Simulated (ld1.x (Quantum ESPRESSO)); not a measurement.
# Rubidium: generating and testing an RRKJ potential

Do these settings give a usable potential? It is generated, then checked for transferability, scattering, ghosts and hardness.

The numbers are computed with ld1.x (Quantum ESPRESSO) 7.5 (LDA (PZ), fully relativistic, spin-unpolarised reference atom).

### 1 Starting point

Typed settings, in words:

```json
{
 "element": "rubidium (Rb, Z = 37)",
 "type": "norm-conserving RRKJ (Kleinman–Bylander form)",
 "frozen core": "[Ar] 3d10",
 "valence charge": "9",
 "reference configuration": "4s2 4p6 5s1 5p0",
 "partial waves": "4s (bound): rc 1.55 bohr; 4d channel at 0.3 Ry: rc 2.05 bohr; 4f channel at 0.4 Ry: rc 1.85 bohr; 4p (bound): rc 1.90 bohr",
 "occupied shells without a wave": "5s",
 "local potential": "the p channel",
 "core correction": "a·sin(br)/r model core inside 1.10 bohr"
}
```

The nodes and maxima of the atom's own shells, from an earlier all-electron run, set the scale for the radii.

All-electron outer shells of the reference configuration (LDA (PZ), scalar-relativistic, ld1.x):

```
shell  level (eV)  outermost node (bohr)  outermost maximum (bohr)
   3d     -104.21                      –                      0.39
   4s      -31.97                   0.62                      1.25
   4p      -16.03                   0.64                      1.42
   5s       -2.37                   1.79                      4.22
   5p       -0.79                   2.20                      6.14
   4d       -0.03                   0.70                      6.37
```

### 2 The generation run

Input file Rb.in:

```
 &input
   title='Rb', zed=37., rel=2, dft='PZ', iswitch=3,
   config='[Kr] 4d-2 4f-2 5s1 5p0', rel_dist='average',
   nld=7, rlderiv=2.25, eminld=-4.0, emaxld=5.0, deld=0.02
 /
 &inputp
   pseudotype=2, tm=.false., rho0=0.01, lloc=1,
   nlcc=.true., rcore=1.10,
   file_pseudopw='Rb.UPF', file_wfcaegen='ae.wfc', file_wfcncgen='nc.wfc', file_beta='beta', file_chi='chi'
 /
4
4S  1  0   2.00   0.00  1.55  1.55  0.0
4D  3  2  -2.00   0.30  2.05  2.05  0.0
4F  4  3  -2.00   0.40  1.85  1.85  0.0
4P  2  1   6.00   0.00  1.90  1.90  0.0
 &test
   configts(1)='4s2 4p6 5s1 5p0'
 /
```

Run with:

```
$ ld1.x < Rb.in > Rb.out
```

What the program wrote to Rb.out (without the banner and most projector matrices):

```text
     Program LD1 v.7.5
     --------------------------- All-electron run ----------------------------

     Rb
     dirac relativistic calculation

     atomic number is 37.00
     dft =PZ   lsd =0 sic =0 latt =0  beta=0.20 tr2=1.0E-14
     Exchange-correlation= PZ
                           (   1   1   0   0   0   0   0)
     mesh =1219 r(mesh) = 100.89517 a.u. xmin = -7.00 dx = 0.01250
     1 Ry =  13.60569312 eV, c = 137.03599908

     n l j   nl                  e(Ry)          e(Ha)          e(eV)
     Spin orbit split results
     1 0 0.5 1S 1( 2.00)     -1102.7973      -551.3987    -15004.3221
     2 0 0.5 2S 1( 2.00)      -147.3218       -73.6609     -2004.4146
     2 1 0.5 2P 1( 2.00)      -133.7347       -66.8673     -1819.5530
     2 1 1.5 2P 1( 4.00)      -129.2755       -64.6378     -1758.8835
     3 0 0.5 3S 1( 2.00)       -21.8187       -10.9094      -296.8588
     3 1 0.5 3P 1( 2.00)       -16.9498        -8.4749      -230.6134
     3 1 1.5 3P 1( 4.00)       -16.2783        -8.1391      -221.4769
     4 0 0.5 4S 1( 2.00)        -2.3485        -1.1743       -31.9535
     4 1 0.5 4P 1( 2.00)        -1.2227        -0.6114       -16.6360
     4 1 1.5 4P 1( 4.00)        -1.1568        -0.5784       -15.7387
     3 2 1.5 3D 1( 4.00)        -7.7235        -3.8618      -105.0842
     3 2 2.5 3D 1( 6.00)        -7.6095        -3.8047      -103.5321
     5 0 0.5 5S 1( 1.00)        -0.1738        -0.0869        -2.3653
     5 1 0.5 5P 1( 0.00)        -0.0594        -0.0297        -0.8080
     5 1 1.5 5P 1( 0.00)        -0.0569        -0.0284        -0.7737
     Averaged results
     1 0     1S 1( 2.00)     -1102.7973      -551.3987    -15004.3221
     2 0     2S 1( 2.00)      -147.3218       -73.6609     -2004.4146
     2 1     2P 1( 6.00)      -130.7619       -65.3810     -1779.1066
     3 0     3S 1( 2.00)       -21.8187       -10.9094      -296.8588
     3 1     3P 1( 6.00)       -16.5021        -8.2510      -224.5224
     4 0     4S 1( 2.00)        -2.3485        -1.1743       -31.9535
     4 1     4P 1( 6.00)        -1.1788        -0.5894       -16.0378
     3 2     3D 1(10.00)        -7.6551        -3.8276      -104.1530
     5 0     5S 1( 1.00)        -0.1738        -0.0869        -2.3653
     5 1     5P 1( 0.00)        -0.0577        -0.0289        -0.7852

     final scf error:  5.6E-15 reached in  29 iterations

     Etot =   -5955.800040 Ry,   -2977.900020 Ha,  -81032.787645 eV

     Ekin =    6123.486633 Ry,    3061.743316 Ha,   83314.279967 eV
     Encl =  -14387.955149 Ry,   -7193.977574 Ha, -195758.102420 eV
     Eh   =    2503.052753 Ry,    1251.526377 Ha,   34055.767632 eV
     Exc  =    -194.384277 Ry,     -97.192139 Ha,   -2644.732823 eV

     normalization and overlap integrals

     s(1S/1S) =  1.000000  <r> =   0.0403  <r2> =    0.0022  r(max) =   0.0264
     s(2S/2S) =  1.000000  <r> =   0.1778  <r2> =    0.0373  r(max) =   0.1498
     s(2P/2P) =  1.000000  <r> =   0.1524  <r2> =    0.0285  r(max) =   0.1181
     s(2P/2P) =  1.000000  <r> =   0.1565  <r2> =    0.0299  r(max) =   0.1211
     s(3S/3S) =  1.000000  <r> =   0.5115  <r2> =    0.3008  r(max) =   0.4500
     s(3P/3P) =  1.000000  <r> =   0.5123  <r2> =    0.3071  r(max) =   0.4389
     s(3P/3P) =  1.000000  <r> =   0.5229  <r2> =    0.3198  r(max) =   0.4500
     s(4S/4S) =  1.000000  <r> =   1.4532  <r2> =    2.4131  r(max) =   1.2543
     s(4P/4P) =  1.000000  <r> =   1.7015  <r2> =    3.3703  r(max) =   1.4037
     s(4P/4P) =  1.000000  <r> =   1.7420  <r2> =    3.5348  r(max) =   1.4392
     s(3D/3D) =  1.000000  <r> =   0.5235  <r2> =    0.3361  r(max) =   0.3922
     s(3D/3D) =  1.000000  <r> =   0.5273  <r2> =    0.3409  r(max) =   0.3922
     s(5S/5S) =  1.000000  <r> =   5.1153  <r2> =   30.0874  r(max) =   4.2168
     s(5P/5P) =  1.000000  <r> =   7.2785  <r2> =   61.2196  r(max) =   6.0592
     s(5P/5P) =  1.000000  <r> =   7.4085  <r2> =   63.3878  r(max) =   6.1354

     ------------------------ End of All-electron run ------------------------

     --------------------- Generating NC pseudopotential ---------------------

      Generating local pot.: lloc=1, j= 0.50, matching radius rcloc =   1.9000

      Generating local pot.: lloc=1, j= 1.50, matching radius rcloc =   1.9000

      Computing core charge for nlcc:

       r > 1.11 : true rho core
       r < 1.11 : rho core = a sin(br)/r    a=   5.07  b=   2.49

      Integrated core pseudo-charge :   3.76

     Fully relativistic calculation: |psi|^2

     Wfc 4S LC norm =  0.99984219 SC norm =  0.00015652 missing  0.00000130

      Wfc   4S  rcut= 1.551  Estimated cut-off energy=       20.01 Ry
      Using 4 Bessel functions for this wfc, rho(0) = 0.010
      This function has    0 nodes for 0 < r <    1.551

      Wfc   4D  rcut= 2.042  Estimated cut-off energy=       54.86 Ry
      This function has    0 nodes for 0 < r <    2.042

      Wfc   4D  rcut= 2.042  Estimated cut-off energy=       54.84 Ry
      This function has    0 nodes for 0 < r <    2.042

      Wfc   4F  rcut= 1.848  Estimated cut-off energy=       82.35 Ry
      This function has    0 nodes for 0 < r <    1.848

      Wfc   4F  rcut= 1.848  Estimated cut-off energy=       82.35 Ry
      This function has    0 nodes for 0 < r <    1.848

     ------------------- End of pseudopotential generation -------------------

     [... the all-electron block is printed once more ...]


     Computing logarithmic derivative in   2.24308
     Message from routine compute phi:
     negative determinant

      ld=  -0.114064 f2ae -0.045668 faenor  0.537670
     Computing logarithmic derivative in   2.24308
     Computing the partial wave expansion
     R is outside the sphere for l=    0 j= 0.50
       no projector for channel:   1
       no projector for channel:   1
     R is outside the sphere for l=    2 j= 1.50
     R is outside the sphere for l=    2 j= 2.50
     R is outside the sphere for l=    3 j= 2.50
     R is outside the sphere for l=    3 j= 3.50

     ---------------------- Testing the pseudopotential ----------------------

     Rb
     dirac relativistic calculation

     atomic number is 37.00   valence charge is  9.00
     dft =PZ   lsd =0 sic =0 latt =0  beta=0.20 tr2=1.0E-14
     mesh =1219 r(mesh) = 100.89517 xmin = -7.00 dx = 0.01250

     n l  j  nl             e AE (Ry)       e PS (Ry)    De AE-PS (Ry)
     1 0 0.5 4S   1( 2.00)       -2.34854       -2.34854        0.00000
     2 1 0.5 4P   1( 2.00)       -1.22272       -1.17819       -0.04453  !
     2 1 1.5 4P   1( 4.00)       -1.15677       -1.17819        0.02142  !
     2 0 0.5 5S   1( 1.00)       -0.17385       -0.17422        0.00037
     3 1 0.5 5P   1( 0.00)       -0.05939       -0.05797       -0.00142
     3 1 1.5 5P   1( 0.00)       -0.05687       -0.05797        0.00110

     eps = 6.5E-15  iter = 17

     Etot =   -5955.800040 Ry,   -2977.900020 Ha,  -81032.787645 eV
     Etotps =   -52.291812 Ry,     -26.145906 Ha,    -711.466346 eV

     Ekin =      14.446774 Ry,       7.223387 Ha,     196.558374 eV
     Encl =     -93.402562 Ry,     -46.701281 Ha,   -1270.806601 eV
     Ehrt =      38.556284 Ry,      19.278142 Ha,     524.584964 eV
     Ecxc =     -11.980027 Ry,      -5.990014 Ha,    -162.996572 eV
     (Ecc =      -3.527758 Ry,      -1.763879 Ha,     -47.997599 eV)
     Epseu=       0.087720 Ry,       0.043860 Ha,       1.193489 eV

     ---------------------- End of pseudopotential test ----------------------
```

It took 1.5 s on 1 thread, shared host. This counts the later configuration tests of the new file too.

### 3 Transferability test

Input file Rb.test.in:

```
 &input
   title='Rb', zed=37., rel=2, dft='PZ', iswitch=2,
   config='[Kr] 4d-2 4f-2 5s1 5p0', rel_dist='average'
 /
 &test
   file_pseudo='Rb.UPF', nconf=6,
   configts(1)='4s2 4p6 5s1 5p0',
   configts(2)='4s2 4p6 5s0 5p0',
   configts(3)='4s2 4p6 5s0.5 5p0',
   configts(4)='4s2 4p6 5s0 5p1',
   configts(5)='4s2 4p5 5s1 5p0',
   configts(6)='4s1 4p6 5s1 5p0'
 /
```

Run with:

```
$ ld1.x < Rb.test.in > Rb.test.out
```

Rb.test.out, the pseudopotential blocks:

```text
     ---------------------- Testing the pseudopotential ----------------------

     Rb
     dirac relativistic calculation

     atomic number is 37.00   valence charge is  9.00
     dft =PZ   lsd =0 sic =0 latt =0  beta=0.20 tr2=1.0E-14
     mesh =1219 r(mesh) = 100.89517 xmin = -7.00 dx = 0.01250

     n l  j  nl             e AE (Ry)       e PS (Ry)    De AE-PS (Ry)
     1 0 0.5 4S   1( 2.00)       -2.34854       -2.34854        0.00000
     2 1 0.5 4P   1( 2.00)       -1.22272       -1.17819       -0.04453  !
     2 1 1.5 4P   1( 4.00)       -1.15677       -1.17819        0.02142  !
     2 0 0.5 5S   1( 1.00)       -0.17385       -0.17422        0.00037
     3 1 0.5 5P   1( 0.00)       -0.05939       -0.05797       -0.00142
     3 1 1.5 5P   1( 0.00)       -0.05687       -0.05797        0.00110

     eps = 9.2E-15  iter = 12

     Etot =   -5955.800040 Ry,   -2977.900020 Ha,  -81032.787644 eV
     Etotps =   -52.291814 Ry,     -26.145907 Ha,    -711.466376 eV

     Ekin =      14.446772 Ry,       7.223386 Ha,     196.558341 eV
     Encl =     -93.402562 Ry,     -46.701281 Ha,   -1270.806600 eV
     Ehrt =      38.556284 Ry,      19.278142 Ha,     524.584965 eV
     Ecxc =     -11.980027 Ry,      -5.990014 Ha,    -162.996572 eV
     (Ecc =      -3.527758 Ry,      -1.763879 Ha,     -47.997599 eV)
     Epseu=       0.087720 Ry,       0.043860 Ha,       1.193489 eV

     ---------------------- End of pseudopotential test ----------------------

     ---------------------- Testing the pseudopotential ----------------------

     Rb
     [...]
     n l  j  nl             e AE (Ry)       e PS (Ry)    De AE-PS (Ry)
     1 0 0.5 4S   1( 2.00)       -2.77614       -2.78150        0.00536  !
     2 1 0.5 4P   1( 2.00)       -1.64662       -1.60732       -0.03930  !
     2 1 1.5 4P   1( 4.00)       -1.57993       -1.60732        0.02739  !
     2 0 0.5 5S   1( 0.00)       -0.44246       -0.49778        0.05532  !
     3 1 0.5 5P   1( 0.00)       -0.26146       -0.07844       -0.18302  !
     3 1 1.5 5P   1( 0.00)       -0.25534       -0.07660       -0.17874  !

     eps = 6.4E-15  iter = 13

     Etot =   -5955.485686 Ry,   -2977.742843 Ha,  -81028.510644 eV
     Etotps =   -51.960441 Ry,     -25.980221 Ha,    -706.957816 eV
     dEtot_ae =       0.314354 Ry
     dEtot_ps =       0.331373 Ry,   Delta E=      -0.017019 Ry

     [...]
     ---------------------- End of pseudopotential test ----------------------

     ---------------------- Testing the pseudopotential ----------------------

     Rb
     [...]
     n l  j  nl             e AE (Ry)       e PS (Ry)    De AE-PS (Ry)
     1 0 0.5 4S   1( 2.00)       -2.54863       -2.55193        0.00330
     2 1 0.5 4P   1( 2.00)       -1.42148       -1.38011       -0.04137  !
     2 1 1.5 4P   1( 4.00)       -1.35527       -1.38011        0.02484  !
     2 0 0.5 5S   1( 0.50)       -0.31541       -0.32906        0.01365  !
     3 1 0.5 5P   1( 0.00)       -0.17331       -0.05199       -0.12132  !
     3 1 1.5 5P   1( 0.00)       -0.16932       -0.05080       -0.11853  !

     eps = 8.1E-16  iter = 10

     Etot =   -5955.678105 Ry,   -2977.839052 Ha,  -81031.128635 eV
     Etotps =   -52.166712 Ry,     -26.083356 Ha,    -709.764274 eV
     dEtot_ae =       0.121935 Ry
     dEtot_ps =       0.125102 Ry,   Delta E=      -0.003167 Ry

     [...]
     ---------------------- End of pseudopotential test ----------------------

     ---------------------- Testing the pseudopotential ----------------------

     Rb
     [...]
     n l  j  nl             e AE (Ry)       e PS (Ry)    De AE-PS (Ry)
     1 0 0.5 4S   1( 2.00)       -2.45633       -2.44902       -0.00731  !
     2 1 0.5 4P   1( 2.00)       -1.32838       -1.27669       -0.05169  !
     2 1 1.5 4P   1( 4.00)       -1.26201       -1.27669        0.01468  !
     2 0 0.5 5S   1( 0.00)       -0.22394       -0.22498        0.00104
     3 1 0.5 5P   1( 0.33)       -0.10256       -0.09632       -0.00624  !
     3 1 1.5 5P   1( 0.67)       -0.09982       -0.09632       -0.00350

     eps = 7.4E-15  iter = 17

     Etot =   -5955.680990 Ry,   -2977.840495 Ha,  -81031.167887 eV
     Etotps =   -52.169623 Ry,     -26.084812 Ha,    -709.803886 eV
     dEtot_ae =       0.119050 Ry
     dEtot_ps =       0.122191 Ry,   Delta E=      -0.003141 Ry

     [...]
     ---------------------- End of pseudopotential test ----------------------

     ---------------------- Testing the pseudopotential ----------------------

     Rb
     [...]
     n l  j  nl             e AE (Ry)       e PS (Ry)    De AE-PS (Ry)
     1 0 0.5 4S   1( 2.00)       -3.17884       -3.18080        0.00195
     2 1 0.5 4P   1( 1.67)       -2.01368       -1.96744       -0.04624  !
     2 1 1.5 4P   1( 3.33)       -1.94131       -1.96744        0.02613  !
     2 0 0.5 5S   1( 1.00)       -0.60967       -0.61469        0.00502  !
     3 1 0.5 5P   1( 0.00)       -0.40365       -0.40859        0.00493
     3 1 1.5 5P   1( 0.00)       -0.39577       -0.40859        0.01281  !

     eps = 2.3E-15  iter = 10

     Etot =   -5954.238246 Ry,   -2977.119123 Ha,  -81011.538351 eV
     Etotps =   -50.728832 Ry,     -25.364416 Ha,    -690.200926 eV
     dEtot_ae =       1.561794 Ry
     dEtot_ps =       1.562982 Ry,   Delta E=      -0.001188 Ry

     [...]
     ---------------------- End of pseudopotential test ----------------------

     ---------------------- Testing the pseudopotential ----------------------

     Rb
     [...]
     n l  j  nl             e AE (Ry)       e PS (Ry)    De AE-PS (Ry)
     1 0 0.5 4S   1( 1.00)       -3.23297       -3.23294       -0.00003
     2 1 0.5 4P   1( 2.00)       -2.05861       -2.01043       -0.04817  !
     2 1 1.5 4P   1( 4.00)       -1.98477       -2.01043        0.02567  !
     2 0 0.5 5S   1( 1.00)       -0.61512       -0.61991        0.00479
     3 1 0.5 5P   1( 0.00)       -0.40642       -0.41159        0.00517  !
     3 1 1.5 5P   1( 0.00)       -0.39841       -0.41159        0.01318  !

     eps = 5.3E-15  iter =  9

     Etot =   -5953.019716 Ry,   -2976.509858 Ha,  -80994.959404 eV
     Etotps =   -49.510861 Ry,     -24.755430 Ha,    -673.629581 eV
     dEtot_ae =       2.780324 Ry
     dEtot_ps =       2.780953 Ry,   Delta E=      -0.000629 Ry

     [...]
     ---------------------- End of pseudopotential test ----------------------
```

The tests as a table, with energies relative to 4s2 4p6 5s1 5p0.

```csv
valence configuration,charge,ΔE all-electron (eV),error AE − PS (meV)
4s2 4p6 5s0 5p0,+1,4.277,-232
4s2 4p6 5s0.5 5p0,+0.5,1.659,-43
4s2 4p6 5s0 5p1,0,1.620,-43
4s2 4p5 5s1 5p0,+1,21.249,-16
4s1 4p6 5s1 5p0,+1,37.828,-8.6
```

### 4 Scattering by logarithmic derivatives

Taken from the files of the generation run. The phase is arctan(r·u′/u) with u = r·R, unwrapped, with energies in Ry. A pole is an energy at which the radial function vanishes at the test radius. The pseudo phase is shifted by a multiple of π to meet the all-electron one at the reference energy. Levels narrower than the energy grid can be missing from the poles. The last column is the largest difference on the grid between −1 and +1 Ry.

| channel | radius (bohr) | reference (Ry) | poles AE | poles PS | window around the reference with phases within 0.05 rad (Ry) | largest difference near zero (rad) |
| --- | --- | --- | --- | --- | --- | --- |
| s | 2.24 | -2.35 | -1.71 | -1.71 | the whole range | 0.002 |
| p1/2 | 2.24 | -1.22 | -0.21 | -0.14 | not even at the reference energy | 0.039 |
| p3/2 | 2.24 | -1.16 | -0.08 | -0.14 | -1.3 to 2.3 | 0.021 |
| d3/2 | 2.24 | 0.30 | 2.52 | 0.46 | 0.1 to 0.4 | 2.828 |
| d5/2 | 2.24 | 0.30 | 2.55 | 3.06 | below 2.7 | 0.014 |
| f5/2 | 2.24 | 0.40 | none | none | the whole range | 0.000 |
| f7/2 | 2.24 | 0.40 | none | none | the whole range | 0.000 |

Phases (rad) along the scan:

| E (Ry) | d3/2 AE | d3/2 PS | s AE | s PS |
| --- | --- | --- | --- | --- |
| -4.00 | 1.342 | 1.328 | 1.216 | 1.216 |
| -3.52 | 1.325 | 1.309 | 1.109 | 1.108 |
| -3.04 | 1.305 | 1.285 | 0.775 | 0.773 |
| -2.56 | 1.279 | 1.253 | -0.750 | -0.750 |
| -2.08 | 1.244 | 1.211 | -1.431 | -1.431 |
| -1.60 | 1.195 | 1.151 | -1.597 | -1.597 |
| -1.12 | 1.117 | 1.058 | -1.678 | -1.679 |
| -0.64 | 0.978 | 0.897 | -1.736 | -1.737 |
| -0.16 | 0.670 | 0.583 | -1.788 | -1.789 |
| 0.32 | -0.102 | -0.104 | -1.844 | -1.846 |
| 0.80 | -0.938 | -3.766 | -1.915 | -1.917 |
| 1.28 | -1.285 | -4.180 | -2.016 | -2.019 |
| 1.76 | -1.441 | -4.378 | -2.183 | -2.187 |
| 2.24 | -1.531 | -4.489 | -2.502 | -2.506 |
| 2.72 | -1.595 | -4.559 | -3.117 | -3.113 |
| 3.20 | -1.647 | -4.608 | -3.791 | -3.779 |
| 3.68 | -1.695 | -4.644 | -4.165 | -4.153 |
| 4.16 | -1.748 | -4.672 | -4.354 | -4.343 |
| 4.64 | -1.812 | -4.695 | -4.461 | -4.452 |

### 5 Cutoff and ghost test in a Bessel basis

This step uses the generator's waves and projectors in a separate script. Basis: spherical Bessel functions vanishing at 20 bohr, q² up to the cutoff; potential fixed at the reference.

All-electron valence levels (Ry): 4s -2.3485, 5s -0.1739, 4p1/2 -1.2227, 5p1/2 -0.0594, 4p3/2 -1.1568, 5p3/2 -0.0569. The lowest levels of each channel (Ry) by cutoff; the last column sums, over occupied levels, occupation times the distance from the level at 400 Ry. A positive value at high cutoff is not a bound level.

| cutoff (Ry) | s #1 | s #2 | d3/2 #1 | d5/2 #1 | f5/2 #1 | f7/2 #1 | p1/2 #1 | p1/2 #2 | p3/2 #1 | p3/2 #2 | Σ f·Δε (mRy) |
| --- | --- | --- | --- | --- | --- | --- | --- | --- | --- | --- | --- |
| 8 | -1.6767 | -0.1205 | 0.0013 | 0.0160 | 0.0844 | 0.0844 | -1.1299 | -0.0548 | -1.1299 | -0.0548 | 1687.2 |
| 12 | -2.0336 | -0.1455 | -0.0005 | 0.0062 | 0.0844 | 0.0844 | -1.1704 | -0.0572 | -1.1704 | -0.0572 | 705.4 |
| 18 | -2.2676 | -0.1652 | -0.0006 | 0.0009 | 0.0844 | 0.0844 | -1.1723 | -0.0574 | -1.1723 | -0.0574 | 206.7 |
| 21 | -2.3066 | -0.1692 | -0.0007 | 0.0006 | 0.0844 | 0.0844 | -1.1737 | -0.0574 | -1.1737 | -0.0574 | 115.8 |
| 30 | -2.3360 | -0.1728 | -0.0016 | 0.0005 | 0.0844 | 0.0844 | -1.1777 | -0.0576 | -1.1777 | -0.0576 | 29.9 |
| 40 | -2.3376 | -0.1730 | -0.0025 | 0.0005 | 0.0844 | 0.0844 | -1.1780 | -0.0576 | -1.1780 | -0.0576 | 24.3 |
| 50 | -2.3428 | -0.1735 | -0.0026 | 0.0005 | 0.0844 | 0.0844 | -1.1781 | -0.0576 | -1.1781 | -0.0576 | 13.0 |
| 55 | -2.3449 | -0.1738 | -0.0026 | 0.0005 | 0.0844 | 0.0844 | -1.1781 | -0.0576 | -1.1781 | -0.0576 | 8.1 |
| 70 | -2.3482 | -0.1742 | -0.0026 | 0.0005 | 0.0844 | 0.0844 | -1.1782 | -0.0576 | -1.1782 | -0.0576 | 0.9 |
| 90 | -2.3485 | -0.1742 | -0.0026 | 0.0005 | 0.0844 | 0.0844 | -1.1782 | -0.0576 | -1.1782 | -0.0576 | 0.2 |
| 400 | -2.3486 | -0.1742 | -0.0027 | 0.0005 | 0.0844 | 0.0844 | -1.1782 | -0.0576 | -1.1782 | -0.0576 | 0.0 |

The sum stays within 10 mRy from 55 Ry and within 1 mRy from 70 Ry. The sum leaves out empty levels, which can need more. Ghost test: no level below the all-electron spectrum of its channel (s, d3/2, d5/2, f5/2, f7/2, p1/2, p3/2 tested).

### 6 Outcome

| quantity | value |
| --- | --- |
| cutoffs for 10 and 1 mRy, occupied levels | 55 Ry and 70 Ry |
| bound ghosts | none found |
| largest miss of a reference level | 606 meV (4p) |
| largest test error (AE − PS) | -232 meV, for 4s2 4p6 5s0 5p0 |
| largest phase difference near zero energy, channels read | 2.828 rad |

In words: Already in the reference configuration the 4p level is off by 606 meV: its channel is the local one, which carries no spin-orbit splitting. The worst unpolarised test, 4s2 4p6 5s0 5p0, is off by 232 meV on 4.3 eV; by total energies transferability rates as poor. The potential is of middling hardness: the looser tolerance needs 55 Ry. The slowest occupied level is 4s: taken alone it needs 70 Ry to come within 1 mRy, against 50 Ry for 5s. It is free of bound ghosts as far as tested. Near zero energy the largest phase difference among the channels read is 2.83 rad, in the d3/2 channel. A step near π is an extra or missing state, not a misfit of shape. The pseudo curves have a pole with no partner nearby in the atom's: d3/2 at 0.46 Ry. At positive energy that is a spurious or a displaced resonance. All of this concerns the isolated atom, not yet a solid.
